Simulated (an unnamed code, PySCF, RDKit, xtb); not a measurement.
# Which structure has the formula GaSiNHO?, part 2 of 2

Given the formula GaSiNHO (odd number of electrons) and nothing else, which arrangement of the atoms is the most stable in the gas at 1000 K, and what are its properties?

xtb, the unnamed code and PySCF; isolated molecules.

## 12. c249a at CCSD(T)/def2-SVP

input.yaml reads:

```yaml
basis:
  gaussian:
    orbitals: def2-SVP
crystal:
  periodic: [false, false, false]
  atoms:
    - {symbol: Ga, position_ang: [-0.458820, 2.458173, -1.755832]}
    - {symbol: N, position_ang: [-0.640755, 0.706468, -0.986759]}
    - {symbol: O, position_ang: [-2.134078, -1.623645, -0.085768]}
    - {symbol: Si, position_ang: [-2.063576, -0.212959, -0.712917]}
    - {symbol: H, position_ang: [0.206105, 0.212960, -0.681709]}
correlation:
  method: ccsd_t
  frozen_orbitals: {"N": 1, O: 1, H: 0, Ga: 9, Si: 5}
scf:
  omitted_lower_state_checks: [cluster_reference]
magnetization:
  spin_polarized: true
  initial_magnetization: 1
```

On the command line:

```sh
$ dft run input.yaml --threads 1 --pin off --max-ram 2610MiB --events-out events.jsonl --progress --plain --runs-dir runs
```

Standard output (excerpt; [...] marks lines left out):

```text
Warning: RAYON_NUM_THREADS=1 ignored (pool sized by the plan → 1); use --threads N
Functional definition: HF
  name "HF"
[...]
807 factors; integrals over basis functions are off by at most 5.1e-4 eV
[...]
mean field -63719.29361232 eV, -2341.6408497643 hartree, gradient 3.0e-6 eV, S^2 0.766371; 7 other end points of the search recorded, 0 dependent functions left out
16 core orbitals not correlated: weight in the atoms' cores, before any rotation towards them, 1.000 or more for the frozen orbitals, at most 0.000 for the correlated occupied ones
reference -63719.29361232 eV, -2341.6408497643 hartree; 15, 14 occupied and 52, 53 virtual orbitals, 807 factors
second order -16.87825844 eV of doubles, -0.00000000 eV of singles
cycle   1  -16.17047790 eV  change    7.1e-1 eV  update   1.6e-1
[...]
cycle  13  -17.02448929 eV  change    1.1e-5 eV  update   2.7e-5
perturbative correction -0.65584887 eV, -0.0241020013 hartree
Total energy: -63736.97395048 eV, -2342.2905902074 hartree
Checks for a lower state left out: cluster_reference
```

Wall time 14 s (1 thread of Intel Xeon 6975P-C (Granite Rapids), shared host).

## 13. Free energies and the winner

Energies in kcal/mol from c038; G adds the thermal terms to the CCSD(T)/def2-SVP energy.

```csv
label,SMILES,spin,PBE0-D3(BJ)/def2-SVP,HF/def2-SVP,MP2/def2-SVP,CCSD(T)/def2-SVP,G,share at equilibrium,T1
c038,[NH]1[Si][O][Ga]1 ‡,doublet,0.0,0.0,0.0,0.0,0.0,99.7 %,0.028
c729b,N=[Si][O][Ga],doublet,23.9,14.8,22.8,21.8,12.1,0.2 %,0.025
c249a,O=[Si][NH][Ga],doublet,21.5,17.4,18.6,19.5,13.7,0.1 %,0.023
```

‡ marks the bonded skeleton alone, with all bonds drawn single: no Lewis structure was assigned that passes a check against the bond lengths.

Lowest found: c038, `[NH]1[Si][O][Ga]1` ‡, a doublet of point group Cs. Bond lengths: Ga1–N2 1.942 Å, Ga1–O3 1.914 Å, N2–Si4 1.725 Å, O3–Si4 1.657 Å, N2–H5 1.015 Å. Angles: Ga1–N2–Si4 90.9°, N2–Ga1–O3 80.3°, Ga1–O3–Si4 94.0°, N2–Si4–O3 94.7°, Ga1–N2–H5 136.4°, Si4–N2–H5 132.7°.

```xyz
5

Ga    1.4969   -0.5986   -0.5164
N    -0.0464   -1.0972    0.5525
O     0.1024    0.1287   -1.6073
Si   -1.1098   -0.3641   -0.5910
H    -0.2083   -1.5865    1.4275
```

‡ marks the bonded skeleton alone, with all bonds drawn single: no Lewis structure was assigned that passes a check against the bond lengths.

## 14. Density, orbitals and dipole (PBE0/def2-TZVPD)

input.yaml reads:

```yaml
crystal:
  periodic: [false, false, false]
  atoms:
    - symbol: Ga
      position_ang: [1.496915, -0.598612, -0.516368]
    - symbol: N
      position_ang: [-0.046367, -1.097238, 0.552484]
    - symbol: O
      position_ang: [0.102355, 0.128718, -1.607270]
    - symbol: Si
      position_ang: [-1.109798, -0.364134, -0.590990]
    - symbol: H
      position_ang: [-0.208256, -1.586453, 1.427474]
basis:
  gaussian: {orbitals: def2-TZVPD}
magnetization: {spin_polarized: true, initial_magnetization: 1}
hamiltonian: {xc: {name: PBE0}}
output: {forces: true, orbitals: {seedname: orbitals}}
```

On the command line:

```sh
$ dft run input.yaml --threads 1 --pin off --max-ram 2610MiB --events-out events.jsonl --progress --plain --runs-dir runs
```

Standard output (excerpt; [...] marks lines left out):

```text
Warning: RAYON_NUM_THREADS=1 ignored (pool sized by the plan → 1); use --threads N
[... 2 set-up lines as earlier in the session ...]
[...]
1134 factors; their error is unknown
[...]
mean field -63797.79287869 eV, -2344.5256445946 hartree, gradient 4.4e-5 eV, S^2 0.758559; 0 other end points of the search recorded, 0 dependent functions left out
[...]
reference -63797.79291162 eV, -2344.5256458049 hartree; 31, 30 occupied and 152, 153 virtual orbitals, 1134 factors
[...]
Atom 0 at     1.496915    -0.598612    -0.516368 Å, force    -0.144504     0.016313    -0.009965 eV/Å
Atom 1 at    -0.046367    -1.097238     0.552484 Å, force    -0.263829     0.021105    -0.002972 eV/Å
Atom 2 at     0.102355     0.128718    -1.607270 Å, force    -0.456894    -0.188445     0.387798 eV/Å
Atom 3 at    -1.109798    -0.364134    -0.590990 Å, force     0.835175     0.008117    -0.121508 eV/Å
Atom 4 at    -0.208256    -1.586453     1.427474 Å, force     0.030052     0.142910    -0.253354 eV/Å
Dipole moment:     0.170319    -0.235948     0.390115 e Å
```

Wall time 9 s (1 thread of Intel Xeon 6975P-C (Granite Rapids), shared host); peak memory 0.57 GiB.

## 15. Frequencies after a tight-binding relaxation (GFN2-xTB)

start.xyz reads:

```xyz
5
c038
Ga     1.496915    -0.598612    -0.516368
N     -0.046367    -1.097238     0.552484
O      0.102355     0.128718    -1.607270
Si    -1.109798    -0.364134    -0.590990
H     -0.208256    -1.586453     1.427474
```

On the command line:

```sh
$ xtb start.xyz --gfn 2 --ohess tight --uhf 1
```

Standard output (excerpt; [...] marks lines left out):

```text
[...]
         ::                     SUMMARY                     ::
         :::::::::::::::::::::::::::::::::::::::::::::::::::::
         :: total energy             -10.485286537336 Eh    ::
         :: gradient norm              0.000015912332 Eh/a0 ::
         :: HOMO-LUMO gap              2.870760114771 eV    ::
         ::.................................................::
         :: SCC energy               -10.548781803774 Eh    ::
         :: -> isotropic ES            0.059190622650 Eh    ::
         :: -> anisotropic ES          0.004687600107 Eh    ::
         :: -> anisotropic XC         -0.000455169075 Eh    ::
         :: -> dispersion             -0.003416759284 Eh    ::
         :: repulsion energy           0.063495266438 Eh    ::
         :: add. restraining           0.000000000000 Eh    ::
         :: total charge              -0.000000000000 e     ::
         :::::::::::::::::::::::::::::::::::::::::::::::::::::
[...]
          | TOTAL ENERGY              -10.485286537333 Eh   |
          | TOTAL ENTHALPY            -10.461255690263 Eh   |
          | TOTAL FREE ENERGY         -10.497317461048 Eh   |
          | GRADIENT NORM               0.000015762337 Eh/α |
[...]
```

## 16. Electronic excitations (TD-B3LYP/def2-SVPD)

input.py reads:

```python
# [NH]1[Si]2[O][Ga]12
from pyscf import gto, dft, tdscf

molecule = gto.Mole()
molecule.atom = [
    ('Ga', (1.496915, -0.598612, -0.516368)),
    ('N', (-0.046367, -1.097238, 0.552484)),
    ('O', (0.102355, 0.128718, -1.607270)),
    ('Si', (-1.109798, -0.364134, -0.590990)),
    ('H', (-0.208256, -1.586453, 1.427474)),
]
molecule.charge = 0
molecule.verbose = 3
molecule.max_memory = 1860
molecule.spin = 1
molecule.basis = 'def2-svpd'
molecule.build()

mf = dft.UKS(molecule)
mf.xc = 'b3lyp'
mf = mf.density_fit(auxbasis='def2-universal-jkfit')
mf.max_cycle = 100
mf.grids.level = 2
mf.kernel()
if not mf.converged:
    mf = mf.newton().run(mf.mo_coeff, mf.mo_occ)

energy = mf.e_tot
print(f'total energy: {energy:.8f} hartree')

td = tdscf.TDA(mf)
td.nstates = 5
td.kernel()
td.analyze()
roots = td.e * 27.211386
osc = td.oscillator_strength()
print('state   eV      nm      f')
for i, (w, f) in enumerate(zip(roots, osc), 1):
    print('%3d %9.4f %8.1f %9.5f' % (i, w, 1239.842 / w, f))
```

On the command line:

```sh
$ OMP_NUM_THREADS=1 python input.py
```

Standard output:

```text
WARN: HOMO -0.207446577172205 >= LUMO -0.207446577172205

converged SCF energy = -2344.61303980796  <S^2> = 0.75610835  2S+1 = 2.0060991
total energy: -2344.61303981 hartree
Excitation energies (eV)
[2.11997618 2.75375522 3.07475361 3.43274536 3.63682237]

** Excitation energies and oscillator strengths **
state   eV      nm      f
  1    2.1200    584.8   0.00000
  2    2.7538    450.2   0.25100
  3    3.0748    403.2   0.02513
  4    3.4327    361.2   0.00473
  5    3.6368    340.9   0.01155
```

The roots found:

```
excited state  energy (eV)  strength
            1        2.120    0.0000
            2        2.754    0.2510
            3        3.075    0.0251
            4        3.433    0.0047
            5        3.637    0.0115
```

## 17. The cation at the same geometry (PBE0/def2-TZVPD)

input.yaml reads:

```yaml
crystal:
  periodic: [false, false, false]
  atoms:
    - {symbol: Ga, position_ang: [1.496915, -0.598612, -0.516368]}
    - {symbol: N, position_ang: [-0.046367, -1.097238, 0.552484]}
    - {symbol: O, position_ang: [0.102355, 0.128718, -1.607270]}
    - {symbol: Si, position_ang: [-1.109798, -0.364134, -0.590990]}
    - {symbol: H, position_ang: [-0.208256, -1.586453, 1.427474]}
basis:
  gaussian:
    orbitals: def2-TZVPD
total_charge: 1
hamiltonian:
  xc: {name: PBE0}
```

On the command line:

```sh
$ dft run input.yaml --threads 1 --pin off --max-ram 2610MiB --events-out events.jsonl --progress --plain --runs-dir runs
```

Standard output (excerpt; [...] marks lines left out):

```text
Warning: RAYON_NUM_THREADS=1 ignored (pool sized by the plan → 1); use --threads N
[... 2 set-up lines as earlier in the session ...]
[...]
1134 factors; their error is unknown
[...]
mean field -63789.54967534 eV, -2344.2227124590 hartree, gradient 4.4e-5 eV, S^2 0.000000; 0 other end points of the search recorded, 0 dependent functions left out
reference -63789.54970601 eV, -2344.2227135863 hartree; 30, 30 occupied and 153, 153 virtual orbitals, 1134 factors
Total energy: -63789.54970601 eV, -2344.2227135863 hartree
```

It took 4.5 s on 1 thread of Intel Xeon 6975P-C (Granite Rapids), shared host.

Difference from the parent: 8.24 eV. Only this spin of the product was run; a higher spin can lie lower.

## 18. The anion at the same geometry (PBE0/def2-TZVPD)

input.yaml reads:

```yaml
crystal:
  periodic: [false, false, false]
  atoms:
    - symbol: Ga
      position_ang: [1.496915, -0.598612, -0.516368]
    - symbol: N
      position_ang: [-0.046367, -1.097238, 0.552484]
    - symbol: O
      position_ang: [0.102355, 0.128718, -1.607270]
    - symbol: Si
      position_ang: [-1.109798, -0.364134, -0.590990]
    - symbol: H
      position_ang: [-0.208256, -1.586453, 1.427474]
basis:
  gaussian:
    orbitals: def2-TZVPD
total_charge: -1
hamiltonian:
  xc: {name: PBE0}
scf:
  lower_state_search: off
```

On the command line:

```sh
$ dft run input.yaml --threads 1 --pin off --max-ram 2610MiB --events-out events.jsonl --progress --plain --runs-dir runs
```

Standard output (excerpt; [...] marks lines left out):

```text
Warning: RAYON_NUM_THREADS=1 ignored (pool sized by the plan → 1); use --threads N
[... 2 set-up lines as earlier in the session ...]
[...]
1134 factors; their error is unknown
[...]
mean field -63799.74787771 eV, -2344.5974894834 hartree, gradient 1.0e-6 eV, S^2 0.000000; 0 other end points of the search recorded, 0 dependent functions left out
reference -63799.74790909 eV, -2344.5974906368 hartree; 31, 31 occupied and 152, 152 virtual orbitals, 1134 factors
Total energy: -63799.74790909 eV, -2344.5974906368 hartree
Checks for a lower state left out: stability, starts, cluster_reference, orbital_swaps, neighbouring_geometries, increment
```

Run time: 3 s. Hardware: 1 thread of Intel Xeon 6975P-C (Granite Rapids), shared host.

Parent less the species with the added electron: 1.95 eV.

## 19. The quartet at the same geometry (PBE0/def2-TZVPD)

input.yaml reads:

```yaml
basis:
  gaussian: {orbitals: def2-TZVPD}
crystal:
  periodic: [false, false, false]
  atoms:
    - {symbol: Ga, position_ang: [1.496915, -0.598612, -0.516368]}
    - {symbol: N, position_ang: [-0.046367, -1.097238, 0.552484]}
    - {symbol: O, position_ang: [0.102355, 0.128718, -1.607270]}
    - {symbol: Si, position_ang: [-1.109798, -0.364134, -0.590990]}
    - {symbol: H, position_ang: [-0.208256, -1.586453, 1.427474]}
magnetization: {spin_polarized: true, initial_magnetization: 3}
hamiltonian: {xc: {name: PBE0}}
```

On the command line:

```sh
$ dft run input.yaml --threads 1 --pin off --max-ram 2610MiB --events-out events.jsonl --progress --plain --runs-dir runs
```

Standard output (excerpt; [...] marks lines left out):

```text
Warning: RAYON_NUM_THREADS=1 ignored (pool sized by the plan → 1); use --threads N
[... 2 set-up lines as earlier in the session ...]
[...]
1134 factors; their error is unknown
[...]
mean field -63794.50489235 eV, -2344.4048133252 hartree, gradient 6.6e-5 eV, S^2 3.759574; 2 other end points of the search recorded, 0 dependent functions left out
reference -63794.50492511 eV, -2344.4048145294 hartree; 32, 29 occupied and 151, 154 virtual orbitals, 1134 factors
Total energy: -63794.50492511 eV, -2344.4048145294 hartree
```

Wall time 11 s (1 thread of Intel Xeon 6975P-C (Granite Rapids), shared host); peak memory 0.57 GiB.

It lies 3.29 eV above the doublet.

## 20. Stability of the SCF solution (PBE0/def2-SVP)

geometry.xyz reads:

```xyz
5

Ga     1.496915    -0.598612    -0.516368
N     -0.046367    -1.097238     0.552484
O      0.102355     0.128718    -1.607270
Si    -1.109798    -0.364134    -0.590990
H     -0.208256    -1.586453     1.427474
```

input.py reads:

```python
from pyscf import gto, dft

mol = gto.Mole()
mol.atom = 'geometry.xyz'
mol.spin = 1
mol.max_memory = 1860
mol.verbose = 3
mol.charge = 0
mol.basis = 'def2-svp'
mol.build()

calc0 = dft.UKS(mol)
calc0.xc = 'pbe0'
calc0 = calc0.density_fit(auxbasis='def2-universal-jkfit')
calc0.max_cycle = 100
calc0.grids.level = 3
calc0.kernel()
if not calc0.converged:
    calc0 = calc0.newton().run(calc0.mo_coeff, calc0.mo_occ)

e_final = calc0.e_tot
print(f'total energy: {e_final:.8f} hartree')
mo_i, mo_e, stable_i, stable_e = calc0.stability(internal=True, external=True, return_status=True)
print('stable: internal', stable_i, 'external', stable_e)
```

On the command line:

```sh
$ OMP_NUM_THREADS=1 python input.py
```

Standard output:

```text
WARN: HOMO -0.205191316163826 >= LUMO -0.205191316163826

converged SCF energy = -2344.0099898859  <S^2> = 0.75760974  2S+1 = 2.0075953
total energy: -2344.00998989 hartree
<class 'pyscf.df.df_jk.DFUKS'> wavefunction is stable in the internal stability analysis
<class 'pyscf.df.df_jk.DFUKS'> wavefunction is stable in the real -> complex stability analysis
<class 'pyscf.df.df_jk.DFUKS'> wavefunction has an UHF/UKS -> GHF/GKS instability
stable: internal True external False
```

The stability test raises a flag; for an open shell a flag towards a general spinor solution can be the free rotation of the spin.

## 21. What came out

This closing draws on all 2 parts.

```
                                                       quantity                                                                                 value
                                         lowest structure found                                                      [NH]1[Si][O][Ga]1 ‡, doublet, Cs
                                                  next finalist                                     N=[Si][O][Ga], doublet, 12.1 kcal/mol higher in G
                      share at equilibrium, among the finalists                                                                                99.7 %
                                                         funnel  174 starts, 56 minima at GFN2-xTB, 11 screening runs, 3 rescued, 4 relaxed, 3 ranked
harmonic wavenumbers, lowest and highest (PBE0-D3(BJ)/def2-SVP)                                                                     209 and 3652 cm⁻¹
                            rotational constants, same geometry                                                          0.3269, 0.1127, 0.08379 cm⁻¹
                                dipole moment (PBE0/def2-TZVPD)                                                                                2.34 D
           HOMO energy (highest over α and β) (PBE0/def2-TZVPD)                                                                              -6.24 eV
            LUMO energy (lowest over α and β) (PBE0/def2-TZVPD)                                                                              -3.69 eV
                         lowest excitation (TD-B3LYP/def2-SVPD)                                                                   2.12 eV (f = 0.000)
                   strongest of the states computed, same level                                                                   2.75 eV (f = 0.251)
             vertical ionisation energy (to the singlet cation)                                                                               8.24 eV
                                     vertical electron affinity                                                                               1.95 eV
                                  vertical quartet less doublet                                                                              +3.29 eV
```

`[NH]1[Si][O][Ga]1` ‡ comes out lowest. The margin of 12.1 kcal/mol over the next finalist is beyond the usual error of the last level; it says nothing of structures that weren't ranked. PBE0-D3(BJ)/def2-SVP, HF/def2-SVP and MP2/def2-SVP already put its bonding pattern lowest among the structures in one piece. 2 minima inside the window were never screened. The stability test raises a flag; for an open shell a flag towards a general spinor solution can be the free rotation of the spin. The search is not exhaustive (a finite list of starts, one conformer a finalist), so a lower isomer can't be ruled out.

‡ marks the bonded skeleton alone, with all bonds drawn single: no Lewis structure was assigned that passes a check against the bond lengths.
